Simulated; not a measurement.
# HfZr4C3: testing the lowest cell of a search

A search for HfZr4C3 left this cell lowest. How does it stand further tests, what are its properties?

Computed with an electronic-structure code (DFT PBE, scalar-relativistic, plane waves, PAW, unless a step names another level, unless a step's input says otherwise).

3 further runs of the same task are left out: 2 that didn't finish, 1 set aside as unsound or not needed. Runs told in other sessions of the task aren't counted.

## (1) The system as given

Symmetry: R-3m, No. 166, trigonal system. Conventional cell: a = 3.334 Å, b = 3.334 Å, c = 40.274 Å, α = 90.00°, β = 90.00°, γ = 120.00°. Around Zr (site symmetry 3m) lie 3 C at 2.26 Å. Around Zr (site symmetry 3m) lie 3 C at 2.30 Å. Hf (site symmetry -3m) has 6 C at 2.36 Å in its first shell of neighbours. C (site symmetry 3m) is surrounded by 3 Zr at 2.26 Å and 3 Hf at 2.36 Å. Around C (site symmetry -3m) lie 6 Zr at 2.30 Å.

As a file:

```
Zr Hf C
1.0
     1.66700    0.96244   13.42457
    -1.66700    0.96244   13.42457
     0.00000   -1.92488   13.42457
Zr Hf C
4 1 3
Direct
  0.39689 0.39689 0.39689
  0.60311 0.60311 0.60311
  0.19771 0.19771 0.19771
  0.80229 0.80229 0.80229
  0.00000 0.00000 0.00000
  0.70061 0.70061 0.70061
  0.29939 0.29939 0.29939
  0.50000 0.50000 0.50000
```

It came out lowest among 18 distinct ends of the trial cells. At a tolerance of 0.05 Å it has space group R-3m (No. 166).

## (2) Tight relaxation for the response runs, on the response runs' mesh and smearing

Input file input.yaml:

```yaml
crystal:
  lattice:
    - [1.6669952395, 0.9624401502, 13.4245742676]
    - [-1.6669952395, 0.9624401502, 13.4245742676]
    - [0.0, -1.9248803005, 13.4245742676]
  atoms:
    - { symbol: Zr, position: [0.3968923589, 0.3968923589, 0.3968923589] }
    - { symbol: Zr, position: [0.6031076411, 0.6031076411, 0.6031076411] }
    - { symbol: Zr, position: [0.1977066691, 0.1977066691, 0.1977066691] }
    - { symbol: Zr, position: [0.8022933309, 0.8022933309, 0.8022933309] }
    - { symbol: Hf, position: [0.0, 0.0, 0.0] }
    - { symbol: C, position: [0.7006117138, 0.7006117138, 0.7006117138] }
    - { symbol: C, position: [0.2993882862, 0.2993882862, 0.2993882862] }
    - { symbol: C, position: [0.5, 0.5, 0.5] }
basis:
  ecutwfc: 420
kpoints:
  mp_grid: { grid: [12, 12, 12] }
hamiltonian:
  xc: pbe
scf:
  occupations: { method: gaussian, width: 0.1 }
output:
  forces: true
  stress: true
  eigenvalues: true
relax:
  adjacent_minimum: "off"
  f_tol: 0.001
  max_steps: 60
  cell: { stress_tol: 0.01 }
```

Launch:

```bash
> dft run input.yaml --threads 3 --pin off --max-ram 7680MiB --backend cpu --events-out ev --progress --plain --runs-dir out
```

Log:

```text
Warning: RAYON_NUM_THREADS=4 ignored (pool sized by the plan → 3); use --threads N
basis.fft_grid_basis auto: the FFT boxes are laid along the combinations [[1, 0, -1], [0, 1, -1], [0, 0, 1]] of the cell's own vectors, 3.334, 3.334 and 13.562 Å long. The dense box has 24×24×96 points. Along the cell's own vectors, as sized, it would have 96×96×96, 16.00 times as many. Of the 12 symmetry operations that the crystal satisfies within crystal.symmetry.tolerance (time reversal apart; of a slab, those that keep its plane) the dense box along the cell's own vectors carries 12, and the one as laid loses 8 of those. basis.fft_grid_basis: typed keeps the cell's own vectors: state it where this run's energies or levels are differenced outside the engine with another run's, or held beside a run that keeps those vectors.
Engine: dft, aarch64-unknown-linux-gnu
Pseudopotentials: kind: paw
Pseudopotential: Zr, paw, valence charge 12, recommended cutoff 420 eV (normal), Zr.paw
Pseudopotential: Hf, paw, valence charge 26, recommended cutoff 420 eV (normal), Hf.paw
Pseudopotential: C, paw, valence charge 4, recommended cutoff 420 eV (normal), C.paw
Functional definition: PBE
  parameter kappa = 0.804
  parameter beta = 0.06672455060314922
  exchange = pbe_x(kappa = kappa, mu = beta*pi^2/3)
  correlation = pbe_c(beta = beta)
Crystal: 8 atoms, lattice volume = 129.229 Å³
Basis set: ecut = 420 eV, 2571 PW (Γ), FFT grids on a1−a3, a2−a3, a3, exchange–correlation on 48×48×192 points (8 copies of the dense FFT grid, shifted against one another)
Bands: 52, of which v1, the nominal top of the filled ones, is band 43 counted from 1 (42 counted from 0)
Symmetry: 12 space group operations
Space group: R-3m (ITA 166), of the structure as read, at distance tolerance 5.1e-5 Å
k-points: 189 of 1728
Non-local potential: Zr, projectors of the file, l = 0: 3, l = 1: 2, l = 2: 2, l = 3: 2
Non-local potential: Hf, projectors of the file, l = 0: 3, l = 1: 2, l = 2: 2, l = 3: 3
Non-local potential: C, projectors of the file, l = 0: 2, l = 1: 2, l = 2: 1
PAW form: soft (Blöchl's): semilocal exchange-correlation on the pseudo side does not see the compensation charge
PAW one-centre angular grid: Zr, 590 points (default); XC on 64 Gauss nodes
PAW one-centre angular grid: Hf, 590 points (default); XC on 64 Gauss nodes
PAW one-centre angular grid: C, 110 points (default); XC on 64 Gauss nodes
Initial density: superposition of atomic densities (neutral atoms: chi_scale 0, normalization atom), corrected by the library's trained network
Initial wavefunctions: pseudopotential atomic-orbital guess
Functional: x = pbe(κ = 0.804, μ = 0.2195149727645171), c = pbe(β = 0.06672455060314922)
SCF iter   1: F=—  HF=-33215.282408 eV  |F-HF|=—  |Δ(HF+E_count)|=         —  Δρ=6.97e-3  dr2=9.16e-1  ethr=1.77e-3  ⟨swp⟩=5.1  Hψ=32923  notcnv=0
preconditioner: auto → Kerker (q_TF=auto, 2.549 Å⁻¹)  [metal: Δε(μ)=0.003 eV  Ē_g=15.312 eV  σ=0.100 eV  W_gap=0.02  n_scr=46 (ndim 8)  ℏωp=27.3 eV  f_vac=0.000  D(μ)=3.11/eV (n_scr^D=8)]
SCF iter   2: F=—  HF=-33215.251499 eV  |F-HF|=—  |Δ(HF+E_count)|=   3.09e-2  Δρ=4.27e-3  dr2=3.97e-1  ethr=1.07e-3  ⟨swp⟩=1.0  Hψ=11340  notcnv=0  defer=2
SCF iter   3: F=—  HF=-33215.227831 eV  |F-HF|=—  |Δ(HF+E_count)|=   2.37e-2  Δρ=1.39e-3  dr2=1.95e-2  ethr=4.61e-4  ⟨swp⟩=1.4  Hψ=9502  notcnv=0  defer=2
SCF iter   4: F=—  HF=-33215.225097 eV  |F-HF|=—  |Δ(HF+E_count)|=   2.73e-3  Δρ=8.48e-4  dr2=2.57e-3  ethr=2.27e-5  ⟨swp⟩=2.1  Hψ=16568  notcnv=0  defer=2
SCF iter   5: F=—  HF=-33215.224472 eV  |F-HF|=—  |Δ(HF+E_count)|=   6.25e-4  Δρ=3.18e-4  dr2=2.07e-4  ethr=2.99e-6  ⟨swp⟩=2.0  Hψ=15748  notcnv=0  defer=2
SCF iter   6: F=—  HF=-33215.224408 eV  |F-HF|=—  |Δ(HF+E_count)|=   6.41e-5  Δρ=1.04e-4  dr2=2.92e-5  ethr=2.41e-7  ⟨swp⟩=2.0  Hψ=13662  notcnv=0  defer=2
SCF iter   7: F=—  HF=-33215.224420 eV  |F-HF|=—  |Δ(HF+E_count)|=   1.22e-5  Δρ=4.37e-5  dr2=4.17e-6  ethr=3.39e-8  ⟨swp⟩=2.0  Hψ=17918  notcnv=0  defer=445
SCF iter   8: F=—  HF=-33215.224419 eV  |F-HF|=—  |Δ(HF+E_count)|=   7.96e-7  Δρ=1.41e-5  dr2=4.33e-7  ethr=4.85e-9  ⟨swp⟩=2.0  Hψ=13665  notcnv=0  defer=445
SCF iter   9: F=-33215.224419 eV  HF=-33215.224419 eV  |F-HF|=3.63e-8  |Δ(HF+E_count)|=   1.15e-9  Δρ=5.33e-6  dr2=4.86e-8  ethr=1.16e-10  ⟨swp⟩=10.1  Hψ=38429  notcnv=0
SCF 1 converged in 9 iterations: F = -33215.224419 eV  dr2 = 4.86e-8
relax step   1: F+E_penalty+E_count = -33215.22441902 eV  Δ(F+E_penalty+E_count) = +0.000e0 eV  max|allowed force component| = 1.459e-3 eV/Å  Δτ_max = 0.0000 Å  P = +0.017 GPa  Ω = 129.229 Å³  (9 SCF iters, dr2 threshold 1.00e-7 eV, accepted)
Crystal: 8 atoms, lattice volume = 129.268 Å³
Initial density: handed on by an earlier stage of this run
Initial wavefunctions: those handed on with the density
iter 1 solved again at ethr=6.73e-9 eV; its pass at ethr=3.10e-3 eV (dr2=5.79e-6 eV) is discarded
SCF iter   1: F=—  HF=-33215.224372 eV  |F-HF|=—  |Δ(HF+E_count)|=         —  Δρ=3.41e-5  dr2=5.63e-6  ethr=6.73e-9  ⟨swp⟩=2.4  Hψ=43148  notcnv=0
preconditioner: auto → Kerker (q_TF=auto, 2.549 Å⁻¹)  [metal: Δε(μ)=0.003 eV  Ē_g=15.230 eV  σ=0.100 eV  W_gap=0.01  n_scr=46 (ndim 8)  ℏωp=27.3 eV  f_vac=0.000  D(μ)=3.61/eV (n_scr^D=20)]
SCF iter   2: F=—  HF=-33215.224385 eV  |F-HF|=—  |Δ(HF+E_count)|=   1.37e-5  Δρ=1.50e-5  dr2=1.64e-6  ethr=6.55e-9  ⟨swp⟩=1.5  Hψ=10264  notcnv=0
SCF iter   3: F=—  HF=-33215.224385 eV  |F-HF|=—  |Δ(HF+E_count)|=   7.13e-8  Δρ=6.31e-6  dr2=2.07e-7  ethr=1.91e-9  ⟨swp⟩=2.0  Hψ=11065  notcnv=0
SCF iter   4: F=—  HF=-33215.224385 eV  |F-HF|=—  |Δ(HF+E_count)|=   3.97e-8  Δρ=2.92e-6  dr2=2.87e-8  ethr=2.41e-10  ⟨swp⟩=2.0  Hψ=17592  notcnv=0
SCF iter   5: F=—  HF=-33215.224385 eV  |F-HF|=—  |Δ(HF+E_count)|=   4.39e-9  Δρ=1.40e-6  dr2=4.01e-9  ethr=3.34e-11  ⟨swp⟩=2.0  Hψ=17011  notcnv=0
SCF iter   6: F=-33215.224385 eV  HF=-33215.224385 eV  |F-HF|=4.51e-10  |Δ(HF+E_count)|=  2.62e-10  Δρ=4.62e-7  dr2=5.01e-10  ethr=1.44e-12  ⟨swp⟩=4.0  Hψ=33462  notcnv=0
SCF 2 converged in 6 iterations: F = -33215.224385 eV  dr2 = 5.01e-10
relax step   2: F+E_penalty+E_count = -33215.22438519 eV  Δ(F+E_penalty+E_count) = +3.383e-5 eV  max|allowed force component| = 1.961e-3 eV/Å  Δτ_max = 0.0003 Å  P = -0.025 GPa  Ω = 129.268 Å³  energy of the carried Pulay correction = -3.104e-5 eV  (6 SCF iters, dr2 threshold 1.24e-9 eV, rejected (line search))
Crystal: 8 atoms, lattice volume = 129.238 Å³
iter 1 solved again at ethr=2.38e-9 eV; its pass at ethr=3.10e-3 eV (dr2=2.05e-6 eV) is discarded
SCF iter   1: F=—  HF=-33215.224399 eV  |F-HF|=—  |Δ(HF+E_count)|=         —  Δρ=2.47e-5  dr2=1.99e-6  ethr=2.38e-9  ⟨swp⟩=2.1  Hψ=43532  notcnv=0
preconditioner: auto → Kerker (q_TF=auto, 2.549 Å⁻¹)  [metal: Δε(μ)=0.003 eV  Ē_g=15.230 eV  σ=0.100 eV  W_gap=0.02  n_scr=46 (ndim 8)  ℏωp=27.3 eV  f_vac=0.000  D(μ)=3.61/eV (n_scr^D=20)]
SCF iter   2: F=—  HF=-33215.224413 eV  |F-HF|=—  |Δ(HF+E_count)|=   1.38e-5  Δρ=1.28e-5  dr2=6.24e-7  ethr=2.31e-9  ⟨swp⟩=1.1  Hψ=9849  notcnv=0
SCF iter   3: F=—  HF=-33215.224413 eV  |F-HF|=—  |Δ(HF+E_count)|=   8.77e-8  Δρ=4.92e-6  dr2=1.20e-7  ethr=7.25e-10  ⟨swp⟩=2.0  Hψ=13924  notcnv=0
SCF iter   4: F=—  HF=-33215.224413 eV  |F-HF|=—  |Δ(HF+E_count)|=   3.01e-8  Δρ=2.17e-6  dr2=2.65e-8  ethr=1.39e-10  ⟨swp⟩=2.0  Hψ=17722  notcnv=0
SCF iter   5: F=—  HF=-33215.224413 eV  |F-HF|=—  |Δ(HF+E_count)|=   5.46e-9  Δρ=1.08e-6  dr2=3.84e-9  ethr=3.08e-11  ⟨swp⟩=2.0  Hψ=14149  notcnv=0
SCF iter   6: F=—  HF=-33215.224413 eV  |F-HF|=—  |Δ(HF+E_count)|=  4.37e-10  Δρ=4.25e-7  dr2=4.10e-10  ethr=4.46e-12  ⟨swp⟩=2.4  Hψ=12264  notcnv=0
SCF iter   7: F=—  HF=-33215.224413 eV  |F-HF|=—  |Δ(HF+E_count)|=  3.64e-11  Δρ=1.41e-7  dr2=4.96e-11  ethr=1.00e-12  ⟨swp⟩=1.9  Hψ=14354  notcnv=0
SCF iter   8: F=—  HF=-33215.224413 eV  |F-HF|=—  |Δ(HF+E_count)|=    0.00e0  Δρ=4.20e-8  dr2=4.83e-12  ethr=1.00e-12  ⟨swp⟩=1.0  Hψ=9828  notcnv=0
SCF iter   9: F=-33215.224413 eV  HF=-33215.224413 eV  |F-HF|=1.46e-11  |Δ(HF+E_count)|=  7.28e-12  Δρ=1.90e-8  dr2=8.19e-13  ethr=1.00e-12  ⟨swp⟩=4.8  Hψ=35831  notcnv=0
SCF 3 converged in 9 iterations: F = -33215.224413 eV  dr2 = 8.19e-13
relax step   3: F+E_penalty+E_count = -33215.22441286 eV  Δ(F+E_penalty+E_count) = +6.155e-6 eV  max|allowed force component| = 1.013e-3 eV/Å  Δτ_max = 0.0002 Å  P = +0.002 GPa  Ω = 129.238 Å³  energy of the carried Pulay correction = -7.083e-6 eV  (9 SCF iters, accepted)
Crystal: 8 atoms, lattice volume = 129.241 Å³
iter 1 solved again at ethr=1.81e-9 eV; its pass at ethr=3.10e-3 eV (dr2=1.55e-6 eV) is discarded
SCF iter   1: F=—  HF=-33215.224397 eV  |F-HF|=—  |Δ(HF+E_count)|=         —  Δρ=9.44e-6  dr2=1.52e-6  ethr=1.81e-9  ⟨swp⟩=1.2  Hψ=34886  notcnv=0
SCF iter   2: F=—  HF=-33215.224411 eV  |F-HF|=—  |Δ(HF+E_count)|=   1.39e-5  Δρ=5.30e-6  dr2=6.41e-7  ethr=1.77e-9  ⟨swp⟩=1.0  Hψ=9828  notcnv=0
SCF iter   3: F=—  HF=-33215.224410 eV  |F-HF|=—  |Δ(HF+E_count)|=   4.00e-8  Δρ=1.64e-6  dr2=3.17e-8  ethr=7.45e-10  ⟨swp⟩=1.1  Hψ=9848  notcnv=0
SCF iter   4: F=—  HF=-33215.224410 eV  |F-HF|=—  |Δ(HF+E_count)|=   3.35e-9  Δρ=1.01e-6  dr2=2.97e-9  ethr=3.68e-11  ⟨swp⟩=2.0  Hψ=13403  notcnv=0
SCF iter   5: F=—  HF=-33215.224410 eV  |F-HF|=—  |Δ(HF+E_count)|=  6.77e-10  Δρ=4.32e-7  dr2=5.51e-10  ethr=3.46e-12  ⟨swp⟩=2.0  Hψ=16876  notcnv=0
SCF iter   6: F=-33215.224410 eV  HF=-33215.224410 eV  |F-HF|=1.46e-11  |Δ(HF+E_count)|=  2.33e-10  Δρ=1.44e-7  dr2=3.67e-11  ethr=1.00e-12  ⟨swp⟩=3.0  Hψ=38082  notcnv=0
SCF 4 converged in 6 iterations: F = -33215.224410 eV  dr2 = 3.67e-11
relax step   4: F+E_penalty+E_count = -33215.22441047 eV  Δ(F+E_penalty+E_count) = +2.390e-6 eV  max|allowed force component| = 1.115e-4 eV/Å  Δτ_max = 0.0001 Å  P = +0.001 GPa  Ω = 129.241 Å³  energy of the carried Pulay correction = -9.610e-6 eV  (6 SCF iters, dr2 threshold 6.41e-11 eV, accepted)
Initial wavefunctions: pseudopotential atomic-orbital guess (no wavefunctions were taken with the density)
iter 1 solved again at ethr=7.46e-8 eV; its pass at ethr=3.10e-3 eV (dr2=6.41e-5 eV) is discarded
SCF iter   1: F=—  HF=-33215.224407 eV  |F-HF|=—  |Δ(HF+E_count)|=         —  Δρ=7.96e-7  dr2=7.34e-10  ethr=7.46e-8  ⟨swp⟩=3.2  Hψ=55057  notcnv=0
eigensolver tolerance schedule: the retry pair's looser diagonalisation over-reported the residual by 87348.80 of it (diagonalisation noise at an unbounded share of the residual, at the tolerance the schedule requests for it); recorded, not acted on — ethr = c·dr2/N_el stays at c = 1.0e-1
SCF iter   2: F=—  HF=-33215.224423 eV  |F-HF|=—  |Δ(HF+E_count)|=   1.56e-5  Δρ=4.69e-7  dr2=2.98e-10  ethr=1.00e-12  ⟨swp⟩=3.7  Hψ=28029  notcnv=0
SCF iter   3: F=—  HF=-33215.224423 eV  |F-HF|=—  |Δ(HF+E_count)|=  3.64e-11  Δρ=2.67e-7  dr2=7.21e-11  ethr=1.00e-12  ⟨swp⟩=1.0  Hψ=9828  notcnv=0
SCF iter   4: F=—  HF=-33215.224423 eV  |F-HF|=—  |Δ(HF+E_count)|=  2.18e-11  Δρ=1.34e-7  dr2=4.07e-11  ethr=1.00e-12  ⟨swp⟩=1.4  Hψ=9967  notcnv=0
SCF iter   5: F=—  HF=-33215.224423 eV  |F-HF|=—  |Δ(HF+E_count)|=  2.18e-11  Δρ=6.43e-8  dr2=9.74e-12  ethr=1.00e-12  ⟨swp⟩=1.0  Hψ=9828  notcnv=0
SCF iter   6: F=—  HF=-33215.224423 eV  |F-HF|=—  |Δ(HF+E_count)|=  7.28e-12  Δρ=5.95e-8  dr2=6.75e-12  ethr=1.00e-12  ⟨swp⟩=1.0  Hψ=9828  notcnv=0
SCF iter   7: F=-33215.224423 eV  HF=-33215.224423 eV  |F-HF|=7.28e-12  |Δ(HF+E_count)|=    0.00e0  Δρ=7.33e-9  dr2=1.05e-13  ethr=1.00e-12  ⟨swp⟩=3.9  Hψ=38238  notcnv=0
SCF 5 converged in 7 iterations: F = -33215.224423 eV  dr2 = 1.05e-13
relax step   5: F+E_penalty+E_count = -33215.22442291 eV  Δ(F+E_penalty+E_count) = -1.244e-5 eV  max|allowed force component| = 1.151e-4 eV/Å  Δτ_max = 0.0000 Å  P = +0.001 GPa  Ω = 129.241 Å³  stress off target by 2.03e-3 GPa  SCF on the basis re-selected at this cell (its energy is not comparable with the rows above)  (7 SCF iters)
basis re-selected at this cell: Δ(F+E_penalty+E_count) = -1.244e-5 eV, ΔP = +0.000 GPa vs the last step (what re-selecting the basis moved, of the pressure what is left beyond the Pulay correction that the steps carried, after the strain that the cell walked since its last selection, with what the two solves' SCF thresholds leave and, on support functions, any second-order correction that the steps lacked; it is no measure of the basis error at this ecutwfc). This SCF's stress stands 2.03e-3 GPa from its target on what of the cell is left free (relax.cell.stress_tol is 1.00e-2 GPa) and its largest allowed force component is 1.15e-4 eV/Å (relax.f_tol is 1.00e-3 eV/Å): within both
SCF converged after 7 iterations
Free energy (F): -33215.224423 eV
Harris-Foulkes:  -33215.224423 eV  (|F-HF|=7.28e-12)
Internal energy: -33215.206387 eV  (E = F + TS)
E sigma→0 (E₀):  -33215.215405 eV
Entropy (-TS):   -0.018036 eV (-2.254 meV/atom)
Fermi energy:    14.962587 eV
--- Per-component energies (eV) ---
  E_band       = -326.881157
  E_kinetic    = 2022.039004
  E_local      = -12859.179068  (includes V_loc(G=0)·N_el)
  E_nonlocal   = -848.242277
  E_hartree    = 5743.427938
  E_xc         = -1094.433551
  E_vxc        = -1213.471077  (∫ρ·V_xc dr)
  E_paw        = -19038.598491  (= ΣΔE_a)
  E_vpaw       = 1085.116274  (= ΣTr[D̂ρ^β])
  E_aug_tail   = 0.000121  (compensation charges beyond the density's cutoff)
  E_ewald      = -7140.220062
  E_smearing   = -0.018036  (= −TS)
  E_closure    = 0.000000  (closes the sum)
  Σ components = -33215.224423   (vs F -33215.224423, Δ=0.00e0)
--- Forces (eV/Å), atoms counted from 1 ---
  atom   1  Zr     0.00000000    -0.00000000     0.00007787
  atom   2  Zr     0.00000000     0.00000000    -0.00007787
  atom   3  Zr     0.00000000     0.00000000    -0.00011509
  atom   4  Zr     0.00000000    -0.00000000     0.00011509
  atom   5  Hf     0.00000000     0.00000000     0.00000000
  atom   6  C      0.00000000     0.00000000    -0.00007748
  atom   7  C      0.00000000    -0.00000000     0.00007748
  atom   8  C     -0.00000000     0.00000000     0.00000000
  max |Σ_I F_I| component: 1.36e-20 eV/Å
--- Stress (GPa, compression-positive) ---
        0.002026       0.000000       0.000000
        0.000000       0.002026       0.000000
        0.000000       0.000000      -0.000957
  P = ⅓ Tr σ = 0.0010 GPa (0.010 kbar)
--- Band table (eV; the first three rows and the last of 189) ---
  k-point 0: bands = ["-46.3377", "-33.6461", "-33.6186", "-33.6109", "-33.5462", "-15.1894", "-14.8603", "-14.8603", "-12.1190", "-11.7871", "-11.7554", "-11.4260", "-11.4194", "-11.4194", "-11.4081", "-11.4081", "-11.3943", "-11.3943", "-11.3282", "-11.3282", "3.4442", "3.6233", "3.7020", "3.7083", "3.7083", "3.7291", "3.7291", "3.7664", "4.4881", "5.1764", "9.3897", "9.9391", "11.7964", "11.9007", "11.9007", "12.2394", "12.2394", "13.0445", "13.1555", "13.1555", "13.8452", "15.3142", "15.7358", "15.7358", "16.0555", "16.0555", "16.1674", "17.0492", "17.0492", "17.4964", "17.4964", "17.8387"]
  k-point 1: bands = ["-46.3362", "-33.6405", "-33.6143", "-33.6067", "-33.5435", "-15.1829", "-14.8920", "-14.8673", "-12.1060", "-11.7840", "-11.7521", "-11.4712", "-11.4561", "-11.4462", "-11.4321", "-11.4179", "-11.4046", "-11.3978", "-11.3606", "-11.3315", "3.5380", "3.6282", "3.7037", "3.7100", "3.7272", "3.7288", "3.7298", "3.7632", "4.5525", "5.1904", "9.5494", "10.0910", "11.4462", "11.9199", "11.9588", "12.2446", "12.2765", "12.7232", "13.1416", "13.4050", "13.8016", "15.2590", "15.5257", "15.6837", "15.8387", "16.1897", "16.2247", "16.7944", "16.8527", "17.0448", "17.6272", "17.6422"]
  k-point 2: bands = ["-46.3322", "-33.6250", "-33.6026", "-33.5955", "-33.5365", "-15.1653", "-14.9774", "-14.8864", "-12.0721", "-11.7787", "-11.7498", "-11.5794", "-11.5593", "-11.5519", "-11.4671", "-11.4456", "-11.4432", "-11.4309", "-11.4049", "-11.3430", "3.6382", "3.6478", "3.7085", "3.7146", "3.7227", "3.7279", "3.7547", "3.9409", "4.7155", "5.2082", "9.9660", "10.4717", "11.2084", "11.4611", "12.0348", "12.0930", "12.3560", "12.5360", "13.0930", "13.5752", "13.7444", "14.8362", "15.0074", "15.2232", "16.1044", "16.1264", "16.4666", "16.5019", "16.7253", "16.9146", "17.6140", "17.7175"]
  k-point 188: bands = ["-46.3377", "-33.6462", "-33.6183", "-33.6112", "-33.5462", "-15.1894", "-14.8603", "-14.8603", "-12.1146", "-11.8293", "-11.7127", "-11.4309", "-11.4190", "-11.4190", "-11.4089", "-11.4089", "-11.3939", "-11.3939", "-11.3283", "-11.3283", "3.4481", "3.6231", "3.7020", "3.7083", "3.7083", "3.7291", "3.7291", "3.7664", "4.4722", "5.1910", "9.3558", "9.9865", "11.7351", "11.8971", "11.8971", "12.2468", "12.2468", "13.1491", "13.1491", "13.3473", "13.5049", "15.5726", "15.8501", "15.8501", "15.9025", "15.9025", "15.9692", "17.1138", "17.1138", "17.6712", "17.6712", "17.7395"]
--- Relaxed structure (4 steps of the walk, 3 accepted, 1 SCFs on fresh bases) ---
  F+E_penalty+E_count = -33215.22442291 eV   max|allowed force component| = 1.151e-4 eV/Å   (the final SCF, on the basis selected at the relaxed cell)
  cell:  # Å, volume = 129.2409 Å³
    - [1.6670213017064148, 0.9624551972683746, 13.42539945356572]
    - [-1.6670213017064148, 0.9624551972683746, 13.42539945356572]
    - [2.2912406849450417e-33, -1.9249103945867516, 13.425399453562136]
  atoms:
    - { symbol: Zr, position: [0.39689415560619407, 0.39689415560619407, 0.3968941556061941] }
    - { symbol: Zr, position: [0.6031058443938061, 0.6031058443938061, 0.6031058443938062] }
    - { symbol: Zr, position: [0.19770534111436797, 0.19770534111436797, 0.19770534111436797] }
    - { symbol: Zr, position: [0.8022946588856322, 0.8022946588856322, 0.8022946588856322] }
    - { symbol: Hf, position: [8.412760363961828e-23, 8.412760363965461e-23, 8.412760363745251e-23] }
    - { symbol: C, position: [0.7006151801847302, 0.7006151801847302, 0.7006151801847302] }
    - { symbol: C, position: [0.2993848198152698, 0.2993848198152698, 0.2993848198152698] }
    - { symbol: C, position: [0.5, 0.5, 0.5000000000000001] }
```

Run time: 1.9 min. Hardware: 3 threads of Arm Neoverse V2, shared host; peak memory 1.1 GiB.

Step by step:

| step | E - E(step 1) (eV/cell) | largest force component (eV/Å) | pressure (GPa) | volume (Å³) |
| --- | --- | --- | --- | --- |
| 1 | 0.0000 | 0.0015 | 0.02 | 129.23 |
| 2 | 0.0000 | 0.0020 | -0.02 | 129.27 |
| 3 | 0.0000 | 0.0010 | 0.00 | 129.24 |
| 4 | 0.0000 | 0.0001 | 0.00 | 129.24 |
| 5 | 0.0000 | 0.0001 | 0.00 | 129.24 |

Step 1 is the start. Step 5 repeats the geometry before it on a plane-wave basis chosen anew for that cell, so its energy need not be comparable with the rows above. Step 2 was tried and not accepted.

Lengths and angles in the start's conventional setting:

|  | before | after | change |
| --- | --- | --- | --- |
| a (Å) | 3.334 | 3.334 | 0.0 % |
| b (Å) | 3.334 | 3.334 | 0.0 % |
| c (Å) | 40.274 | 40.276 | 0.0 % |
| volume (Å³/atom) | 16.15 | 16.16 | 0.0 % |
| shortest distance (Å) | 2.264 | 2.264 | 0.0 % |
| space group (0.01 Å) | R-3m | R-3m | same |

The run keeps the 12 symmetry operations of the start, so it could not have lowered the symmetry.

[end of part 1 of 4]
